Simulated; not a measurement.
# TlS: which structure is lowest, part 4 of 4

2 trial structures of TlS are relaxed, then compared.

DFT PBE, scalar-relativistic, plane waves, PAW.

### 13 Ranking

This closing draws on all 4 parts. Changes of volume or cell count from the first structure of part 1.

Formation energies count from the elements, computed with the same settings in runs not shown here.

| candidate | start | space group at the end | atoms | volume (Å³/atom) | energy above the lowest (meV/atom) | gap on the mesh (eV) | formation energy (eV/atom) |
| --- | --- | --- | --- | --- | --- | --- | --- |
| A | tenorite type (C2/c, No. 15) | I4/mmm | 2 | 25.26 | 0.0 | 0.00 | -0.183 |
| B | FeS type (P4/nmm, No. 129) | P4/nmm | 4 | 27.04 | 125.0 | 0.00 | -0.058 |

**Reading.** The lowest is A, in I4/mmm; B follows 125 meV/atom higher. The ranking holds among these candidates alone. Candidate A ended in another space group than at the start: C2/c to I4/mmm. With -0.18 eV/atom the lowest lies under the elements, which doesn't yet make it stable against other compounds of them. Spin-orbit coupling is left out for Tl. Spin polarisation is off in the runs that give these values; a magnetic solution could lie lower.

Timing: 7 of the runs behind this (inputs of 2 to 4 atoms) took 1.1 s to 4.3 min of wall time each (median 65 s), on one thread of Intel Xeon Platinum 8259CL (Skylake/Cascade Lake). The hosts were shared, so the times are rough. The program was a development build.
